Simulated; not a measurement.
**Li8Zn4Si3: a short molecular-dynamics run**

A trajectory of Li8Zn4Si3, a defect cell with 15 atoms that was not relaxed first: 20 steps of 0.5 fs under a Langevin thermostat at 300 K.

All numbers below are computed with an electronic-structure code (DFT PBE, plane waves, PAW, scalar-relativistic, no spin polarisation).

## (1) The structure to begin with

The cell holds 15 atoms (Li8Si3Zn4): a = 4.129 Å, b = 4.303 Å, c = 16.698 Å, α = 88.76°, β = 89.75°, γ = 119.67°.

Coordinates:

```xyz
15
Lattice="4.1286 -0.0370 0.0095 -2.0963 3.7575 0.0463 0.0367 0.2283 16.6968" Properties=species:S:1:pos:R:3 pbc="T T T"
Li    0.2820    2.5787    0.8673
Li    1.8810    1.4468   15.8859
Zn    4.1023    0.0460    6.0448
Zn    4.0219    0.2315   10.6033
Li   -0.0657    2.7405    9.2521
Li    1.8073    1.0672    7.9190
Zn    0.1303    0.2053    2.0600
Zn    4.1162    0.1895   14.4127
Si    2.1215    1.3128    1.9461
Li    0.2113    2.5396   12.0077
Li    2.0433    1.2720    4.8943
Li    0.0373    2.6136    3.5046
Li    2.1005    1.3072   13.2838
Si   -0.1147    2.8243    6.3454
Si    1.9214    1.1294   10.3570
```

## (2) The run

input.yaml reads:

```yaml
crystal:
  lattice:
    - [4.128581, -0.037017, 0.009481]
    - [-2.096348, 3.757544, 0.046301]
    - [0.036719, 0.228259, 16.696773]
  atoms:
    - { symbol: Li, position: [0.416867, 0.687352, 0.049802] }
    - { symbol: Li, position: [0.616434, 0.3334, 0.950162] }
    - { symbol: Zn, position: [0.990429, 3.9e-05, 0.361474] }
    - { symbol: Zn, position: [0.985162, 0.032786, 0.6344] }
    - { symbol: Li, position: [0.334142, 0.699088, 0.551997] }
    - { symbol: Li, position: [0.565984, 0.260849, 0.473237] }
    - { symbol: Zn, position: [0.054675, 0.047683, 0.123216] }
    - { symbol: Zn, position: [0.9933, 0.007804, 0.86262] }
    - { symbol: Si, position: [0.690132, 0.34919, 0.115195] }
    - { symbol: Li, position: [0.367702, 0.635921, 0.71719] }
    - { symbol: Li, position: [0.658492, 0.327271, 0.291848] }
    - { symbol: Li, position: [0.355727, 0.68644, 0.207793] }
    - { symbol: Li, position: [0.657124, 0.306101, 0.794366] }
    - { symbol: Si, position: [0.34057, 0.732049, 0.377816] }
    - { symbol: Si, position: [0.596392, 0.268825, 0.619217] }
kpoints:
  mp_grid: { grid: [4, 4, 1] }
magnetization:
  spin_polarized: false
scf:
  occupations: { method: gaussian, width: 0.1 }
hamiltonian:
  pseudopotentials: { kind: paw }
  xc: pbe
basis:
  ecutwfc: 420
md:
  timestep: 0.5
  n_steps: 20
  ensemble: nvt_langevin
  temperature: 300.0
  initial_velocities: maxwell_boltzmann
  seed: 411193
```

Run with:

```console
$ dft run input.yaml --threads 2 --pin off --max-ram 2560MiB --backend cpu --events-out ev --progress --plain --runs-dir out
```

The program printed:

```text
Warning: md: disabling space-group detection — thermal motion breaks the input geometry's symmetry, so no spatial operation reduces the k-mesh or symmetrises the density; time reversal is kept, so that k and −k are solved as one point where they differ and the mesh holds both, and exact exchange and, on two spinor components, a DFT+U term hold to it where the run has them: on two components no moment then forms, and a state that bears one, which a typed moment (crystal.atoms[].spin; refused beside efield: under a hybrid functional) reaches, can lie lower, under hf by electronvolts; crystal.symmetry.detect: false (a key that needs symmetry detection or time reversal refuses this as the deck is read) with time_reversal: false beside it drops time reversal too
Warning: RAYON_NUM_THREADS=2 ignored (pool sized by the plan → 2); use --threads N
Engine: dft, aarch64-unknown-linux-gnu
Pseudopotentials: kind: paw
Pseudopotential: Li, paw, valence charge 3, recommended cutoff 420 eV (normal), Li.paw
Pseudopotential: Zn, paw, valence charge 12, recommended cutoff 420 eV (normal), Zn.paw
Pseudopotential: Si, paw, valence charge 4, recommended cutoff 420 eV (normal), Si.paw
Functional definition: PBE
  parameter kappa = 0.804
  parameter beta = 0.06672455060314922
  exchange = pbe_x(kappa = kappa, mu = beta*pi^2/3)
  correlation = pbe_c(beta = beta)
Crystal: 15 atoms, lattice volume = 257.677 Å³
Basis set: ecut = 420 eV, 5009 PW (Γ), exchange–correlation on 60×60×240 points (8 copies of the dense FFT grid, shifted against one another)
Bands: 57, of which v1, the nominal top of the filled ones, is band 42 counted from 1 (41 counted from 0)
Symmetry: 1 space group operations
k-points: 10 of 16 (time reversal used)
Non-local potential: Li, projectors of the file, l = 0: 3, l = 1: 2, l = 2: 1
Non-local potential: Zn, projectors of the file, l = 0: 2, l = 1: 2, l = 2: 3, l = 3: 1
Non-local potential: Si, projectors of the file, l = 0: 2, l = 1: 2, l = 2: 2
PAW form: soft (Blöchl's): semilocal exchange-correlation on the pseudo side does not see the compensation charge
PAW one-centre angular grid: Li, 110 points (default); XC on 64 Gauss nodes
PAW one-centre angular grid: Zn, 590 points (default); XC on 64 Gauss nodes
PAW one-centre angular grid: Si, 110 points (default); XC on 64 Gauss nodes
Initial density: superposition of atomic densities (neutral atoms: chi_scale 0, normalization atom), corrected by the library's trained network
Initial wavefunctions: pseudopotential atomic-orbital guess
Functional: x = pbe(κ = 0.804, μ = 0.2195149727645171), c = pbe(β = 0.06672455060314922)
SCF iter   1: F=—  HF=-16822.066746 eV  |F-HF|=—  |Δ(HF+E_count)|=         —  Δρ=2.53e-3  dr2=1.10e-1  ethr=1.77e-3  ⟨swp⟩=9.1  Hψ=3017  notcnv=0  defer=13
preconditioner: auto → Kerker (q_TF=auto, 2.263 Å⁻¹)  [metal: Δε(μ)=0.058 eV  Ē_g=8.931 eV  σ=0.100 eV  W_gap=0.30  n_scr=56 (ndim 8)  ℏωp=19.1 eV  f_vac=0.000  D(μ)=5.01/eV (n_scr^D=30)]
SCF iter   2: F=—  HF=-16822.061374 eV  |F-HF|=—  |Δ(HF+E_count)|=   5.37e-3  Δρ=1.62e-3  dr2=3.98e-2  ethr=1.31e-4  ⟨swp⟩=1.0  Hψ=660  notcnv=0  defer=15
SCF iter   3: F=—  HF=-16822.057405 eV  |F-HF|=—  |Δ(HF+E_count)|=   3.97e-3  Δρ=6.82e-4  dr2=4.34e-3  ethr=4.73e-5  ⟨swp⟩=1.8  Hψ=537  notcnv=0  defer=15
SCF iter   4: F=—  HF=-16822.057264 eV  |F-HF|=—  |Δ(HF+E_count)|=   1.41e-4  Δρ=7.31e-4  dr2=1.76e-3  ethr=5.16e-6  ⟨swp⟩=2.0  Hψ=791  notcnv=0  defer=15
SCF iter   5: F=—  HF=-16822.056718 eV  |F-HF|=—  |Δ(HF+E_count)|=   5.46e-4  Δρ=1.80e-4  dr2=4.88e-4  ethr=2.10e-6  ⟨swp⟩=2.0  Hψ=730  notcnv=0  defer=15
SCF iter   6: F=—  HF=-16822.056684 eV  |F-HF|=—  |Δ(HF+E_count)|=   3.39e-5  Δρ=8.77e-5  dr2=1.11e-4  ethr=5.81e-7  ⟨swp⟩=1.4  Hψ=504  notcnv=0  defer=15
SCF iter   7: F=—  HF=-16822.056675 eV  |F-HF|=—  |Δ(HF+E_count)|=   9.31e-6  Δρ=9.67e-5  dr2=3.86e-5  ethr=1.32e-7  ⟨swp⟩=2.0  Hψ=708  notcnv=0  defer=15
SCF iter   8: F=—  HF=-16822.056630 eV  |F-HF|=—  |Δ(HF+E_count)|=   4.50e-5  Δρ=2.94e-5  dr2=9.77e-6  ethr=4.60e-8  ⟨swp⟩=2.0  Hψ=795  notcnv=0  defer=15
SCF iter   9: F=—  HF=-16822.056531 eV  |F-HF|=—  |Δ(HF+E_count)|=   9.88e-5  Δρ=8.48e-6  dr2=7.65e-7  ethr=1.16e-8  ⟨swp⟩=2.0  Hψ=783  notcnv=0  defer=15
SCF iter  10: F=—  HF=-16822.056531 eV  |F-HF|=—  |Δ(HF+E_count)|=   5.02e-8  Δρ=4.88e-6  dr2=7.28e-8  ethr=9.10e-10  ⟨swp⟩=2.2  Hψ=712  notcnv=0  defer=15
SCF iter  11: F=—  HF=-16822.056531 eV  |F-HF|=—  |Δ(HF+E_count)|=   1.69e-8  Δρ=6.25e-6  dr2=7.02e-8  ethr=1.79e-11  ⟨swp⟩=5.0  Hψ=1988  notcnv=0
SCF iter  12: F=-16822.056531 eV  HF=-16822.056531 eV  |F-HF|=2.09e-9  |Δ(HF+E_count)|=   3.35e-8  Δρ=9.25e-7  dr2=3.66e-9  ethr=1.79e-11  ⟨swp⟩=3.0  Hψ=2104  notcnv=0
SCF 1 converged in 12 iterations: F = -16822.056531 eV  dr2 = 3.66e-9
md step     0: t =     0.00 fs  T =   280.0 K  F+E_penalty+E_count = -16822.05653102 eV  E_kin = 0.542892 eV  (12 SCF iters)
[... 14 lines left out ...]
md step     1: t =     0.50 fs  T =   290.8 K  F+E_penalty+E_count = -16822.07098304 eV  E_kin = 0.563743 eV  (9 SCF iters)
[... 12 lines left out ...]
md step     2: t =     1.00 fs  T =   302.6 K  F+E_penalty+E_count = -16822.08648386 eV  E_kin = 0.586725 eV  (9 SCF iters)
[... 1 line left out ...]
md step     3: t =     1.50 fs  T =   301.9 K  F+E_penalty+E_count = -16822.10353652 eV  E_kin = 0.585406 eV  (9 SCF iters)
md step     4: t =     2.00 fs  T =   314.1 K  F+E_penalty+E_count = -16822.12158597 eV  E_kin = 0.608999 eV  (9 SCF iters)
md step     5: t =     2.50 fs  T =   327.3 K  F+E_penalty+E_count = -16822.14063852 eV  E_kin = 0.634681 eV  (5 SCF iters)
md step     6: t =     3.00 fs  T =   335.1 K  F+E_penalty+E_count = -16822.16093818 eV  E_kin = 0.649648 eV  (4 SCF iters)
md step     7: t =     3.50 fs  T =   345.9 K  F+E_penalty+E_count = -16822.18184795 eV  E_kin = 0.670720 eV  (4 SCF iters)
md step     8: t =     4.00 fs  T =   358.2 K  F+E_penalty+E_count = -16822.20320879 eV  E_kin = 0.694557 eV  (5 SCF iters)
md step     9: t =     4.50 fs  T =   343.6 K  F+E_penalty+E_count = -16822.22508354 eV  E_kin = 0.666164 eV  (5 SCF iters)
md step    10: t =     5.00 fs  T =   341.7 K  F+E_penalty+E_count = -16822.24711214 eV  E_kin = 0.662593 eV  (9 SCF iters)
md step    11: t =     5.50 fs  T =   353.0 K  F+E_penalty+E_count = -16822.26881825 eV  E_kin = 0.684448 eV  (6 SCF iters)
md step    12: t =     6.00 fs  T =   356.3 K  F+E_penalty+E_count = -16822.29049408 eV  E_kin = 0.690734 eV  (6 SCF iters)
md step    13: t =     6.50 fs  T =   342.0 K  F+E_penalty+E_count = -16822.31223985 eV  E_kin = 0.663065 eV  (5 SCF iters)
md step    14: t =     7.00 fs  T =   374.2 K  F+E_penalty+E_count = -16822.33400699 eV  E_kin = 0.725565 eV  (5 SCF iters)
md step    15: t =     7.50 fs  T =   369.4 K  F+E_penalty+E_count = -16822.35598179 eV  E_kin = 0.716216 eV  (4 SCF iters)
md step    16: t =     8.00 fs  T =   370.9 K  F+E_penalty+E_count = -16822.37739149 eV  E_kin = 0.719137 eV  (5 SCF iters)
md step    17: t =     8.50 fs  T =   394.9 K  F+E_penalty+E_count = -16822.39908363 eV  E_kin = 0.765584 eV  (4 SCF iters)
md step    18: t =     9.00 fs  T =   402.9 K  F+E_penalty+E_count = -16822.42157473 eV  E_kin = 0.781122 eV  (4 SCF iters)
md step    19: t =     9.50 fs  T =   410.4 K  F+E_penalty+E_count = -16822.44428837 eV  E_kin = 0.795763 eV  (4 SCF iters)
[... 13 lines left out ...]
md step    20: t =    10.00 fs  T =   416.9 K  F+E_penalty+E_count = -16822.46744160 eV  E_kin = 0.808315 eV  (10 SCF iters)
SCF converged after 10 iterations
Free energy (F): -16822.467442 eV
Harris-Foulkes:  -16822.467442 eV  (|F-HF|=1.08e-9)
Internal energy: -16822.448196 eV  (E = F + TS)
E sigma→0 (E₀):  -16822.457819 eV
Entropy (-TS):   -0.019246 eV (-1.283 meV/atom)
Fermi energy:    5.056876 eV
--- Per-component energies (eV) ---
  E_band       = -736.412125
  E_kinetic    = 818.104825
  E_local      = -9481.372255  (includes V_loc(G=0)·N_el)
  E_nonlocal   = 2247.921242
  E_hartree    = 3902.079482
  E_xc         = -801.034963
  E_vxc        = -459.516440  (∫ρ·V_xc dr)
  E_paw        = -8999.621024  (= ΣΔE_a)
  E_vpaw       = -1665.706286  (= ΣTr[D̂ρ^β])
  E_aug_tail   = -0.001317  (compensation charges beyond the density's cutoff)
  E_ewald      = -4508.524185
  E_smearing   = -0.019246  (= −TS)
  E_closure    = -0.000000  (closes the sum)
  Σ components = -16822.467442   (vs F -16822.467442, Δ=0.00e0)
--- Forces (eV/Å), atoms counted from 1 ---
  atom   1  Li    -0.55577259    -0.00504702    -0.29943996
  atom   2  Li     0.25652186    -0.00440908     0.34581483
  atom   3  Zn    -0.69185475     0.90006535     0.16047888
  atom   4  Zn    -0.34597645    -1.08268472     0.18926174
  atom   5  Li    -0.04269125    -0.13647745     0.07973101
  atom   6  Li     0.05828047     0.35779205    -0.64208876
  atom   7  Zn    -0.25956686    -0.37678941    -0.05608169
  atom   8  Zn    -0.03564983    -0.21948548     0.01614246
  atom   9  Si     0.60256899     0.58127364     0.23035842
  atom  10  Li    -0.32475502     0.07036491    -0.13215329
  atom  11  Li    -0.09716316     0.53872083    -0.04369486
  atom  12  Li     0.01519980    -0.19219035     0.14574298
  atom  13  Li    -0.02765687     0.06715940    -0.47284920
  atom  14  Si     0.76599109    -1.63923468    -0.08088534
  atom  15  Si     0.68252452     1.14094085     0.55966203
  max |Σ_I F_I| component: 1.13e-6 eV/Å
--- MD trajectory: 20 steps, t = 0.0 → 10.0 fs ---
  final state: T = 416.9 K   F+E_penalty+E_count = -16822.46744160 eV   E_kin = 0.808315 eV
```

Run time: 82 s. Hardware: 2 threads of Arm Neoverse V2, shared host; peak memory 0.62 GiB.

## (3) What the atoms did

One step in 2; energies are changes from step 0; msd is the mean square displacement from the start, the centre of mass held:

```csv
time (fs),T (K),potential energy change (meV/atom),msd Li (Å²),msd Si (Å²),msd Zn (Å²)
0.0,280,0.0,0.000,0.000,0.000
1.0,303,-2.0,0.000,0.000,0.000
2.0,314,-4.3,0.001,0.000,0.000
3.0,335,-7.0,0.001,0.000,0.000
4.0,358,-9.8,0.002,0.000,0.000
5.0,342,-12.7,0.003,0.001,0.000
6.0,356,-15.6,0.005,0.001,0.000
7.0,374,-18.5,0.006,0.001,0.000
8.0,371,-21.4,0.008,0.002,0.001
9.0,403,-24.3,0.011,0.003,0.001
10.0,417,-27.4,0.013,0.003,0.001
```

time (fs), T (K) and a bar:
```
      0.0        280 
      0.5        291 ##
      1.0        303 #####
      1.5        302 #####
      2.0        314 #######
      2.5        327 ##########
      3.0        335 ############
      3.5        346 ##############
      4.0        358 #################
      4.5        344 ##############
      5.0        342 ##############
      5.5        353 ################
      6.0        356 #################
      6.5        342 ##############
      7.0        374 #####################
      7.5        369 ####################
      8.0        371 ####################
      8.5        395 #########################
      9.0        403 ###########################
      9.5        410 #############################
     10.0        417 ##############################
```

## (4) Positions and forces

Extended XYZ, with forces in eV/Å:

```xyz
15
Lattice="4.129 -0.037 0.009 -2.096 3.758 0.046 0.037 0.228 16.697" Properties=species:S:1:pos:R:3:forces:R:3 pbc="T T T" time_fs=1.5 T=302 dE=-0.0470
Li    0.283    2.597    0.872   -0.635    0.219   -0.290
Li    1.878    1.460   15.877    0.270    0.033    0.350
Zn    4.104    0.045    6.045   -0.641    0.864    0.141
Zn    4.023    0.229   10.606   -0.474   -1.344    0.266
Li   -0.069    2.726    9.234   -0.110   -0.701   -0.192
Li    1.819    1.083    7.915    0.087    0.622   -0.817
Zn    0.127    0.199    2.058   -0.561   -0.663   -0.045
Zn    4.117    0.190   14.413   -0.045   -0.258    0.051
Si    2.120    1.312    1.945    0.973    0.568    0.254
Li    0.201    2.541   12.011   -0.389    0.116   -0.035
Li    2.053    1.261    4.898   -0.009    0.384    0.011
Li    0.038    2.628    3.502   -0.024    0.011    0.134
Li    2.102    1.294   13.279    0.047   -0.003   -0.587
Si   -0.116    2.829    6.346    0.649   -1.632   -0.103
Si    1.919    1.138   10.361    0.863    1.786    0.862
15
Lattice="4.129 -0.037 0.009 -2.096 3.758 0.046 0.037 0.228 16.697" Properties=species:S:1:pos:R:3:forces:R:3 pbc="T T T" time_fs=3.0 T=335 dE=-0.1044
Li    0.282    2.616    0.877   -0.631    0.170   -0.296
Li    1.876    1.475   15.871    0.267    0.027    0.360
Zn    4.105    0.045    6.046   -0.671    0.870    0.147
Zn    4.024    0.225   10.609   -0.493   -1.315    0.254
Li   -0.074    2.711    9.217   -0.109   -0.593   -0.138
Li    1.832    1.101    7.909    0.089    0.582   -0.793
Zn    0.124    0.194    2.056   -0.520   -0.602   -0.047
Zn    4.119    0.191   14.414   -0.047   -0.254    0.045
Si    2.118    1.313    1.944    0.934    0.573    0.249
Li    0.191    2.544   12.014   -0.377    0.105   -0.052
Li    2.062    1.251    4.899   -0.029    0.425   -0.010
Li    0.038    2.645    3.499   -0.019   -0.029    0.140
Li    2.103    1.284   13.273    0.037    0.012   -0.583
Si   -0.118    2.833    6.347    0.694   -1.649   -0.091
Si    1.918    1.150   10.366    0.874    1.677    0.814
15
Lattice="4.129 -0.037 0.009 -2.096 3.758 0.046 0.037 0.228 16.697" Properties=species:S:1:pos:R:3:forces:R:3 pbc="T T T" time_fs=4.5 T=344 dE=-0.1686
Li    0.278    2.635    0.882   -0.622    0.121   -0.303
Li    1.874    1.490   15.865    0.263    0.023    0.369
Zn    4.106    0.045    6.047   -0.690    0.876    0.152
Zn    4.024    0.221   10.612   -0.475   -1.273    0.238
Li   -0.081    2.695    9.201   -0.103   -0.486   -0.089
Li    1.848    1.122    7.905    0.088    0.535   -0.769
Zn    0.120    0.188    2.053   -0.468   -0.542   -0.047
Zn    4.120    0.191   14.415   -0.049   -0.248    0.038
Si    2.118    1.315    1.943    0.879    0.576    0.246
Li    0.182    2.548   12.016   -0.370    0.092   -0.065
Li    2.071    1.244    4.899   -0.050    0.457   -0.023
Li    0.037    2.660    3.497   -0.013   -0.065    0.144
Li    2.103    1.276   13.265    0.029    0.026   -0.574
Si   -0.120    2.835    6.348    0.730   -1.653   -0.082
Si    1.918    1.163   10.372    0.852    1.562    0.765
15
Lattice="4.129 -0.037 0.009 -2.096 3.758 0.046 0.037 0.228 16.697" Properties=species:S:1:pos:R:3:forces:R:3 pbc="T T T" time_fs=5.5 T=353 dE=-0.2123
Li    0.275    2.647    0.885   -0.614    0.092   -0.308
Li    1.873    1.499   15.863    0.260    0.019    0.370
Zn    4.107    0.044    6.048   -0.697    0.879    0.156
Zn    4.023    0.219   10.614   -0.449   -1.243    0.228
Li   -0.086    2.684    9.191   -0.097   -0.417   -0.057
Li    1.858    1.136    7.901    0.086    0.503   -0.751
Zn    0.118    0.185    2.052   -0.431   -0.505   -0.048
Zn    4.120    0.191   14.416   -0.047   -0.244    0.034
Si    2.119    1.317    1.942    0.836    0.576    0.245
Li    0.177    2.550   12.017   -0.364    0.085   -0.074
Li    2.076    1.239    4.898   -0.061    0.478   -0.030
Li    0.035    2.671    3.496   -0.008   -0.089    0.146
Li    2.104    1.271   13.259    0.020    0.036   -0.563
Si   -0.121    2.837    6.349    0.745   -1.654   -0.078
Si    1.919    1.172   10.376    0.820    1.485    0.732
15
Lattice="4.129 -0.037 0.009 -2.096 3.758 0.046 0.037 0.228 16.697" Properties=species:S:1:pos:R:3:forces:R:3 pbc="T T T" time_fs=7.0 T=374 dE=-0.2775
Li    0.269    2.661    0.887   -0.600    0.056   -0.310
Li    1.870    1.512   15.860    0.258    0.011    0.368
Zn    4.108    0.044    6.049   -0.697    0.884    0.159
Zn    4.022    0.215   10.617   -0.413   -1.198    0.214
Li   -0.097    2.666    9.176   -0.082   -0.316   -0.013
Li    1.873    1.158    7.895    0.080    0.454   -0.722
Zn    0.114    0.179    2.050   -0.373   -0.455   -0.049
Zn    4.120    0.191   14.417   -0.043   -0.235    0.026
Si    2.120    1.321    1.942    0.764    0.575    0.241
Li    0.166    2.551   12.018   -0.353    0.081   -0.089
Li    2.082    1.232    4.895   -0.073    0.507   -0.037
Li    0.031    2.687    3.496    0.001   -0.126    0.146
Li    2.107    1.265   13.247    0.004    0.045   -0.539
Si   -0.120    2.839    6.351    0.754   -1.654   -0.075
Si    1.920    1.187   10.382    0.774    1.371    0.680
15
Lattice="4.129 -0.037 0.009 -2.096 3.758 0.046 0.037 0.228 16.697" Properties=species:S:1:pos:R:3:forces:R:3 pbc="T T T" time_fs=8.5 T=395 dE=-0.3426
Li    0.261    2.674    0.887   -0.580    0.023   -0.306
Li    1.868    1.524   15.859    0.258    0.003    0.360
Zn    4.109    0.042    6.050   -0.695    0.892    0.161
Zn    4.021    0.211   10.620   -0.384   -1.145    0.201
Li   -0.108    2.648    9.162   -0.064   -0.223    0.031
Li    1.889    1.178    7.888    0.071    0.408   -0.688
Zn    0.111    0.173    2.048   -0.312   -0.414   -0.051
Zn    4.121    0.192   14.417   -0.040   -0.227    0.020
Si    2.123    1.323    1.942    0.682    0.579    0.237
Li    0.155    2.551   12.021   -0.339    0.077   -0.109
Li    2.088    1.228    4.893   -0.085    0.528   -0.042
Li    0.029    2.704    3.496    0.007   -0.161    0.145
Li    2.108    1.259   13.235   -0.011    0.055   -0.509
Si   -0.119    2.840    6.354    0.760   -1.651   -0.075
Si    1.919    1.203   10.390    0.733    1.256    0.625
15
Lattice="4.129 -0.037 0.009 -2.096 3.758 0.046 0.037 0.228 16.697" Properties=species:S:1:pos:R:3:forces:R:3 pbc="T T T" time_fs=10.0 T=417 dE=-0.4109
Li    0.252    2.686    0.884   -0.556   -0.005   -0.299
Li    1.867    1.534   15.861    0.257   -0.004    0.346
Zn    4.109    0.041    6.052   -0.692    0.900    0.160
Zn    4.019    0.207   10.622   -0.346   -1.083    0.189
Li   -0.119    2.631    9.146   -0.043   -0.136    0.080
Li    1.903    1.202    7.877    0.058    0.358   -0.642
Zn    0.109    0.167    2.046   -0.260   -0.377   -0.056
Zn    4.121    0.193   14.417   -0.036   -0.219    0.016
Si    2.127    1.327    1.943    0.603    0.581    0.230
Li    0.143    2.553   12.026   -0.325    0.070   -0.132
Li    2.094    1.226    4.890   -0.097    0.539   -0.044
Li    0.025    2.719    3.496    0.015   -0.192    0.146
Li    2.111    1.253   13.221   -0.028    0.067   -0.473
Si   -0.119    2.841    6.357    0.766   -1.639   -0.081
Si    1.919    1.221   10.398    0.683    1.141    0.560
```

## (5) Summary of results

| quantity | value |
| --- | --- |
| length | 20 steps of 0.5 fs |
| temperature, first and last step | 280 and 417 K |
| temperature, second half | mean 376 K, from 342 to 417 K |
| potential energy, second half | -20 meV/atom from the start |
| mean square displacement, second half | Li 0.008, Si 0.002, Zn 0.001 Å² |

**Reading.** Against a set 300 K the second half averages 376 K, going from 342 to 417 K over that half; the potential energy of that half lies 20 meV/atom under the start, so the atoms have moved to lower-lying arrangements, and the energy set free heats the cell. The farthest move is 0.17 Å, against a mean nearest distance of 2.4 Å at the start: no atom has changed site so far. 10 fs on 15 atoms is far too short and small for converged averages.
